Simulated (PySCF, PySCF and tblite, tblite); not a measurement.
# C5H10SiSn: a path driven as a shift of bonds, and NMR exchange, part 2 of 2

PySCF and tblite. Atoms count from 0. Earlier steps stand in the parts before.

## (10) Shieldings, saddle of leg 1: PBE0/def2-TZVP+pcSseg-1

The job: settings as JSON, then the geometry in Å.

```
{"job": {"kind": "nmr", "xc": "PBE0", "basis": {"default": "pcSseg-1", "Sn": "def2-TZVP"}, "pop": false}, "charge": 0, "multiplicity": 1}
Si    -0.970850     0.276679     2.604163
C      0.055876    -0.039832     1.077863
C      0.121616    -1.256586     0.356409
C      0.940782    -1.074619    -0.779510
Sn    -0.431584     0.183734    -2.376346
C      1.405431     0.324464    -0.752627
C      0.844537     0.920386     0.397810
H     -2.372208     0.672376     2.264238
H     -1.041771    -0.953898     3.446060
H     -0.367963     1.383740     3.403358
H     -0.385652    -2.184907     0.620159
H      1.366432    -1.863099    -1.403233
H      0.127952     1.475263    -3.383613
H     -1.758287     0.607677    -1.390367
H     -0.747439    -1.152824    -3.429550
H      2.223836     0.723544    -1.354631
H      0.989292     1.957902     0.699818
```

What it wrote:

```text
coarse grid: 65064 points
cycle   1  E = -697.8201054718  dE = -3.415e+01  |g| = 2.941e+00  |ddm| = 3.122e+01
cycle   2  E = -643.7275882915  dE =  5.409e+01  |g| = 1.046e+01  |ddm| = 2.845e+01
cycle   3  E = -699.7853659418  dE = -5.606e+01  |g| = 4.806e-01  |ddm| = 2.753e+01
cycle   4  E = -699.8161020247  dE = -3.074e-02  |g| = 4.734e-01  |ddm| = 1.364e+00
cycle   5  E = -699.8730204362  dE = -5.692e-02  |g| = 1.158e-01  |ddm| = 5.939e-01
cycle   6  E = -699.8763918851  dE = -3.371e-03  |g| = 3.447e-02  |ddm| = 1.432e-01
cycle   7  E = -699.8766327251  dE = -2.408e-04  |g| = 1.273e-02  |ddm| = 4.411e-02
cycle   8  E = -699.8766712911  dE = -3.857e-05  |g| = 4.280e-03  |ddm| = 1.648e-02
cycle   9  E = -699.8766762367  dE = -4.946e-06  |g| = 7.781e-04  |ddm| = 5.457e-03
final grid: 135736 points
cycle  10  E = -699.8766839850  dE = -8.284e-08  |g| = 8.821e-04  |ddm| = 3.535e-03
cycle  11  E = -699.8766837874  dE =  1.976e-07  |g| = 1.233e-03  |ddm| = 2.501e-03
cycle  12  E = -699.8766841952  dE = -4.078e-07  |g| = 1.290e-04  |ddm| = 1.446e-03
cycle  13  E = -699.8766841989  dE = -3.685e-09  |g| = 2.657e-05  |ddm| = 1.450e-04
cycle  14  E = -699.8766841990  dE = -1.658e-10  |g| = 1.295e-05  |ddm| = 4.190e-05
converged SCF energy = -699.8766841990

GIAO shielding tensors (ppm)
atom      isotropic    diamagn.    paramagn.     s11        s22        s33       span
  0 Si     427.969     879.542    -451.573    391.988    422.107    469.811     77.823
  1 C       49.016     256.353    -207.337    -31.321      7.432    170.938    202.258
  2 C       49.266     250.887    -201.621    -41.691     34.788    154.701    196.392
  3 C       83.841     253.954    -170.114      9.599     85.649    156.274    146.675
  4 Sn         nan         nan         nan        nan        nan        nan        nan
  5 C       83.617     253.982    -170.365      9.126     85.184    156.539    147.413
  6 C       49.105     250.864    -201.758    -41.743     35.315    153.744    195.486
  7 H       26.878      27.994      -1.116     23.622     25.217     31.796      8.175
  8 H       26.774      27.717      -0.943     22.857     25.622     31.843      8.986
  9 H       26.805      27.786      -0.982     22.849     25.784     31.780      8.931
 10 H       24.174      32.102      -7.927     21.347     24.120     27.055      5.708
 11 H       25.253      31.969      -6.716     21.403     24.984     29.373      7.970
 12 H       25.136      27.407      -2.270     17.057     19.500     38.852     21.795
 13 H       28.731      27.746       0.985     19.245     26.297     40.650     21.405
 14 H       25.127      27.408      -2.281     17.031     19.481     38.870     21.838
 15 H       25.263      31.988      -6.725     21.412     25.018     29.361      7.949
 16 H       24.181      32.131      -7.950     21.373     24.115     27.055      5.682
```

Run time: 42 s. Hardware: 1 thread of Intel Xeon Platinum 8375C at 2.90GHz, shared host; peak memory 0.89 GiB.

In short: HOMO -6.47 eV, LUMO -1.17 eV; dipole 2.28 D.

## (11) Kinetics and line shapes

The job: settings as JSON, then the geometry in Å.

```
{"job": {"smiles": "[SiH3]C1=C[CH]([SnH3])C=C1", "charge": 0, "mult": 1, "motion": "shift", "what": "ring whizzing, 1,2-shift on cyclopentadiene", "atoms": [4, 3, 5], "drives": [{"terms": [["d", [4, 3], 1], ["d", [4, 5], -1]], "neg": true, "n": 14}], "study": "path", "level": {"kind": "nmr", "xc": "PBE0", "basis": {"default": "pcSseg-1", "Sn": "def2-TZVP"}}, "fields": [60, 270, 400], "first": 5, "seed": 410, "refine": {"xc": "B3LYP", "basis": "def2-SVP"}, "kind": "path"}, "charge": 0, "multiplicity": 1}
Si    -1.781362     0.957200     4.049585
C     -0.846142     0.874021     2.428931
C     -0.819913    -0.147226     1.539579
C      0.010685     0.216450     0.382159
Sn    -1.370757     0.542509    -1.297896
C      0.549235     1.538932     0.743565
C      0.013438     1.917730     1.916846
H     -2.741559     2.065191     4.002685
H     -2.490660    -0.307239     4.253145
H     -0.835663     1.185682     5.146424
H     -1.315360    -1.096780     1.636852
H      0.732612    -0.525663     0.051471
H     -0.562050     1.110251    -2.652208
H     -2.532921     1.658365    -0.883538
H     -2.138062    -0.877094    -1.750799
H      1.258775     2.075977     0.140199
H      0.196843     2.843779     2.432902
```

What it wrote:

```text
stationary points (kcal/mol above the start)
  n  kind          group   xTB      DFT    lowest mode
  0  minimum      C1       0.00     0.00      49.6
  1  saddle       Cs       8.40     6.59    -258.7
  2  minimum      C1       0.00     0.00      49.8

GFN2-xTB energies: T/K, barrier G, reaction G (kcal/mol), k forward, k back (1/s)
 150.00     7.17     0.00        112        113
 200.00     7.25     0.00   5.01e+04   5.03e+04
 250.00     7.33     0.00   2.02e+06   2.03e+06
 298.15     7.42     0.00   2.26e+07   2.27e+07
 350.00     7.52     0.00   1.47e+08   1.48e+08
 400.00     7.62     0.00   5.74e+08   5.76e+08
 500.00     7.82     0.00   3.96e+09   3.97e+09

B3LYP-D3(BJ)/def2-SVP energies: T/K, barrier G, reaction G (kcal/mol), k forward, k back (1/s)
 150.00     6.40     0.00    1.5e+03   1.51e+03
 200.00     6.47     0.00    3.5e+05   3.52e+05
 250.00     6.56     0.00   9.59e+06   9.62e+06
 298.15     6.65     0.00   8.32e+07   8.36e+07
 350.00     6.75     0.00   4.47e+08   4.49e+08
 400.00     6.85     0.00   1.52e+09   1.52e+09
 500.00     7.05     0.00   8.62e+09   8.65e+09

PBE0/pcSseg-1 Sn:def2-TZVP + D3(BJ) energies: T/K, barrier G, reaction G (kcal/mol), k forward, k back (1/s)
 150.00     5.37     0.00   4.76e+04   4.78e+04
 200.00     5.44     0.00   4.68e+06    4.7e+06
 250.00     5.53     0.00   7.63e+07   7.66e+07
 298.15     5.62     0.00   4.74e+08   4.76e+08
 350.00     5.72     0.00   1.97e+09   1.97e+09
 400.00     5.81     0.00   5.55e+09   5.57e+09
 500.00     6.02     0.00   2.43e+10   2.44e+10
```

Barriers by level (kcal/mol; entropies in cal/(mol K)). Zero-point and thermal terms come from xTB in every row. ΔG‡ leaves symmetry out; the rate counts one path; effective ΔG‡, where given, is the barrier that would give that rate by Eyring's equation alone:

```
                              level   ΔE‡  with zero-point   ΔH‡   ΔS‡  ΔG‡ (298 K)  ΔE of reaction  k at 298 K (1/s)  effective ΔG‡
                           GFN2-xTB  8.40             7.01  6.70  -2.4         7.42            0.00           2.3e+07           7.42
              B3LYP-D3(BJ)/def2-SVP  7.62             6.24  5.92  -2.4         6.65            0.00           8.3e+07           6.65
PBE0/pcSseg-1 Sn:def2-TZVP + D3(BJ)  6.59             5.21  4.89  -2.4         5.62            0.00           4.7e+08           5.62
```

Sites that the driver pairs across this motion, and where their lines would merge (no couplings; faster rotations or exchange between molecules can average them sooner):

```csv
nucleus,sites: shielding (ppm),proton frequency (MHz),spread (Hz),coalescence (K),lines at 298 K
¹³C,C3: 126.6; C5: 44.6,60,1237,130,1
¹³C,C3: 126.6; C5: 44.6,270,5567,140,1
¹³C,C3: 126.6; C5: 44.6,400,8248,143,1
¹³C,C2: 31.9; C6: 43.5,60,174,119,1
¹³C,C2: 31.9; C6: 43.5,270,784,127,1
¹³C,C2: 31.9; C6: 43.5,400,1162,129,1
¹H,H11: 26.98; H15: 24.31,60,160,118,1
¹H,H11: 26.98; H15: 24.31,270,720,126,1
¹H,H11: 26.98; H15: 24.31,400,1067,129,1
¹H,H10: 24.05; H16: 24.23,60,11,106,1
¹H,H10: 24.05; H16: 24.23,270,50,112,1
¹H,H10: 24.05; H16: 24.23,400,75,114,1
```

## (12) Results

The summary covers parts 1 to 2.

| quantity | value |
| --- | --- |
| barrier (PBE0/pcSseg-1 Sn:def2-TZVP + D3(BJ)) | ΔE‡ 6.6, ΔG‡(298 K) 5.6 kcal/mol |
| barrier (GFN2-xTB) | ΔE‡ 8.4 kcal/mol |
| rate at 298 K | 4.7e+08 s⁻¹ |
| end of the path | the start, renumbered or mirrored |
| coalescence of ¹³C C3 | 143 K at 400 MHz |

In words: The barrier is 6.6 kcal/mol at the DFT level (xTB: 8.4); with thermal terms and the count of paths the DFT value gives a rate of 4.7e+08 s⁻¹ at 298 K. An error of 1.4 kcal/mol changes that rate tenfold. The ¹³C lines of C3 and its partners, 8248 Hz apart at 400 MHz, merge at 143 K, so by this path alone the exchange at 298 K is fast for them; other paths were not followed.
